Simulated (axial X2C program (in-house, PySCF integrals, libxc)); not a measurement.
# McS: EOM-EA-CCSD levels

Aim: EOM-EA-CCSD levels of McS, with spin–orbit coupling in the Hamiltonian from the start.

Computed with an in-house X2C program for linear molecules on PySCF integrals. Level: two-component X2C with atomic mean-field terms, Mc dyall-acv3z, S dyall-av3z.

All values are calculated.

**1. Set-up**

task.json

```json
{
 "zs": [
  115,
  16
 ],
 "q": 0,
 "bas": [
  "dyall-acv3z",
  "dyall-av3z"
 ],
 "r0": 2.56,
 "eom": "ea",
 "thr": -1.0,
 "nmax": 92,
 "grid": [
  1,
  0.96,
  1.045,
  0.92,
  1.09,
  1.15
 ]
}
```

Keys: zs atomic numbers; q charge; bas basis sets; r0 starting distance in Å; eom kind of EOM run; thr threshold in hartree for freezing inner shells (an s shell follows its p shell); nmax most natural virtual spinors; grid distances as factors.

On the command line:

```sh
$ python soeom_b.py task.json out
```

Nuclei are Gaussian, cores are contracted, and the Gaunt term is on.

**2. EOM-EA-CCSD at 2.675 Å**

The scan is centred on the PBE0 minimum at charge 0, found in a step that isn't shown, not on the typed r0.

Reference: the closed shell McS⁺; 10 electrons correlated and 120 frozen, 92 virtual spinors; roots sought by Ω: 1/2: 5, 3/2: 4, 5/2: 2, 7/2: 1.

Output:

```text
two-component X2C + atomic mean field  HF
basis functions 260  fitting functions 1290  grid points 5082
iter        total energy     max residual
   1     -51250.989423228     3.54e+00
   2     -51251.050172296     2.71e-02
   3     -51251.052680563     1.78e-03
   4     -51251.053297239     1.19e-03
   5     -51251.053446710     7.78e-04
   6     -51251.053551176     2.30e-04
   7     -51251.053558465     1.23e-04
   8     -51251.053560671     1.09e-04
   9     -51251.053562761     8.67e-05
  10     -51251.053565394     5.32e-05
  11     -51251.053567105     1.32e-05
  12     -51251.053567217     2.74e-06
  13     -51251.053567219     4.95e-07
  14     -51251.053567219     1.38e-07
converged
one-electron -69296.74933664  Coulomb 18522.52821624  exact exchange -771.98851531  xc functional 0.00000000  nuclear repulsion 363.99479181  atomic mean-field constant -68.83872332
correlated 10  virtual 280  natural virtual 92  E(MP2) -0.182229461  MP2 remainder -0.021805074
iter   CCSD correlation   residual
   1     -0.185225237   1.52e-01
   2     -0.197621663   9.10e-02
   3     -0.201464500   5.40e-02
   4     -0.203014593   3.15e-02
   5     -0.203414619   1.30e-02
   6     -0.203499811   5.21e-03
   7     -0.203541969   3.04e-03
   8     -0.203531137   1.88e-03
   9     -0.203523719   1.28e-03
  10     -0.203528787   1.03e-03
  11     -0.203534882   7.96e-04
  12     -0.203541068   4.24e-04
  13     -0.203541606   2.11e-04
  14     -0.203544555   1.31e-04
  15     -0.203546934   8.42e-05
  16     -0.203548663   5.42e-05
  17     -0.203549430   3.22e-05
  18     -0.203549450   1.55e-05
(T) -0.009525704  T1 0.0246  D1 0.0464  max T2 0.202
EOM-EA-CCSD roots
2*Omega      energy/Eh   energy/eV  one-particle weight
    1      -0.27402926     -7.4567      0.905
    1      -0.15232481     -4.1450      0.730
    1      -0.13537490     -3.6837      0.051
    1      -0.10842793     -2.9505      0.977
    1      -0.08591707     -2.3379      0.007
    3      -0.18736621     -5.0985      0.926
    3      -0.15141558     -4.1202      0.014
    3      -0.08445004     -2.2980      0.001
    3      -0.06495376     -1.7675      0.705
    5      -0.08867793     -2.4130      0.000
    5      -0.06579681     -1.7904      0.013
    7      -0.07103665     -1.9330      0.000
```

T1 in the output is the amplitude norm over the root of the electron number; divide by √2 for the Lee–Taylor value.

| Ω | binding energy (eV) | above lowest (cm⁻¹) | spinor | weight |
| --- | --- | --- | --- | --- |
| 1/2 | 7.457 | 0 | 50% S pπ, 29% S pσ, 9% Mc pπ | 0.90 |
| 3/2 | 5.098 | 19020 | 85% Mc pπ, 7% S dπ | 0.93 |
| 1/2 | 4.145 | 26710 | 48% Mc pσ, 19% Mc pπ, 9% Mc sσ | 0.73 |
| 1/2 | 2.950 | 36350 | 74% Mc sσ, 12% S sσ, 7% Mc dσ | 0.98 |
| 3/2 | 1.767 | 45890 | 91% Mc pπ, 7% S pπ | 0.70 |

Run time: 24 s. Hardware: 1 thread of Arm Neoverse N1, shared host; peak memory 0.75 GiB.

**3. EOM-EA-CCSD at 2.568 Å**

| Ω | binding energy (eV) | above lowest (cm⁻¹) | spinor | weight |
| --- | --- | --- | --- | --- |
| 1/2 | 7.486 | 0 | 44% S pπ, 30% S pσ, 12% Mc pπ | 0.91 |
| 3/2 | 5.131 | 19000 | 82% Mc pπ, 8% S dπ | 0.94 |
| 1/2 | 4.013 | 28010 | 46% Mc pσ, 16% Mc pπ, 11% Mc sσ | 0.71 |
| 1/2 | 2.960 | 36510 | 70% Mc sσ, 12% S sσ, 8% Mc dσ | 0.98 |
| 3/2 | 1.761 | 46180 | 91% Mc pπ, 7% S pπ | 0.97 |

Run time: 28 s. Hardware: 1 thread of Arm Neoverse N1, shared host; peak memory 0.77 GiB.

**4. EOM-EA-CCSD at 2.795 Å**

| Ω | binding energy (eV) | above lowest (cm⁻¹) | spinor | weight |
| --- | --- | --- | --- | --- |
| 1/2 | 7.366 | 0 | 56% S pπ, 27% S pσ, 7% Mc pπ | 0.90 |
| 3/2 | 5.060 | 18600 | 87% Mc pπ, 6% S dπ | 0.91 |
| 1/2 | 4.260 | 25050 | 50% Mc pσ, 22% Mc pπ, 7% Mc sσ | 0.79 |
| 1/2 | 2.939 | 35710 | 77% Mc sσ, 11% S sσ | 0.98 |

It took 27 s on 1 thread of Arm Neoverse N1, shared host; peak memory 0.81 GiB.

**5. EOM-EA-CCSD at 2.461 Å**

| Ω | binding energy (eV) | above lowest (cm⁻¹) | spinor | weight |
| --- | --- | --- | --- | --- |
| 1/2 | 7.454 | 0 | 38% S pπ, 29% S pσ, 16% Mc pπ | 0.92 |
| 3/2 | 5.152 | 18570 | 80% Mc pπ, 9% S dπ | 0.95 |
| 1/2 | 3.844 | 29110 | 44% Mc pσ, 16% Mc sσ, 13% Mc pπ | 0.78 |
| 1/2 | 2.964 | 36210 | 64% Mc sσ, 13% S sσ, 10% Mc dσ | 0.97 |
| 1/2 | 2.136 | 42890 | 66% Mc pπ, 20% Mc pσ, 8% S pπ | 0.99 |
| 3/2 | 1.776 | 45800 | 91% Mc pπ, 7% S pπ | 0.88 |
| 5/2 | 1.411 | 48740 | 95% Mc dδ | 0.92 |

Run time: 23 s. Hardware: 1 thread of Arm Neoverse N1, shared host; peak memory 0.86 GiB.

**6. EOM-EA-CCSD at 2.916 Å**

| Ω | binding energy (eV) | above lowest (cm⁻¹) | spinor | weight |
| --- | --- | --- | --- | --- |
| 1/2 | 7.236 | 0 | 60% S pπ, 26% S pσ | 0.89 |
| 3/2 | 5.027 | 17820 | 89% Mc pπ | 0.91 |
| 1/2 | 4.356 | 23230 | 51% Mc pσ, 24% Mc pπ | 0.85 |
| 1/2 | 2.929 | 34740 | 79% Mc sσ, 10% S sσ | 0.98 |

Run time: 29 s. Hardware: 1 thread of Arm Neoverse N1, shared host; peak memory 0.88 GiB.

**7. EOM-EA-CCSD at 3.076 Å**

| Ω | binding energy (eV) | above lowest (cm⁻¹) | spinor | weight |
| --- | --- | --- | --- | --- |
| 1/2 | 7.031 | 0 | 65% S pπ, 24% S pσ | 0.89 |
| 3/2 | 4.999 | 16390 | 91% Mc pπ | 0.92 |
| 1/2 | 4.468 | 20680 | 53% Mc pσ, 27% Mc pπ | 0.90 |
| 1/2 | 2.923 | 33140 | 81% Mc sσ, 10% S sσ | 0.97 |

Run time: 30 s. Hardware: 1 thread of Arm Neoverse N1, shared host; peak memory 0.88 GiB.

**8. Curves of the states**

Energies in eV from the lowest point of the lowest state; states are followed by energy order within each Ω.

| R (Å) | (1)Ω=1/2 | (1)Ω=3/2 | (2)Ω=1/2 | (4)Ω=1/2 |
| --- | --- | --- | --- | --- |
| 2.461 | 0.2202 | 2.5225 | 3.8298 | 4.7100 |
| 2.568 | 0.0584 | 2.4140 | 3.5315 | 4.5849 |
| 2.675 | 0.0000 | 2.3582 | 3.3117 | 4.5062 |
| 2.795 | 0.0167 | 2.3232 | 3.1225 | 4.4440 |
| 2.916 | 0.0911 | 2.3004 | 2.9709 | 4.3978 |
| 3.076 | 0.2463 | 2.2786 | 2.8098 | 4.3549 |

Constants where two fits of the minimum agree (masses 290.000 and 31.972 u; curves that fail this test are left out):

| state | Te (cm⁻¹) | Re (Å) | ωe (cm⁻¹) |
| --- | --- | --- | --- |
| (1)Ω=1/2 | 0 | 2.706 | 225.7 |

**9. Summary of results**

```
                                     quantity                             value
                       lowest root at 2.675 Å                 Ω = 1/2, 7.457 eV
next root with a one-particle weight over 0.6  Ω = 3/2, about 19020 cm⁻¹ higher
                          T1 of the reference                             0.017
                      lowest state, Re and ωe               2.706 Å, 225.7 cm⁻¹
```

**Reading.** The added electron is bound by 7.46 eV in a spinor of 50% S pπ, 29% S pσ, 9% Mc pπ. Errors of 0.1 to 0.3 eV are usual at this size, and roots led by higher excitations are left out, as are roots with a one-particle weight under 0.6, so the list is incomplete, and low states of that kind can be missing. T1 or the largest double amplitude of the reference is raised, which lowers the reliability.
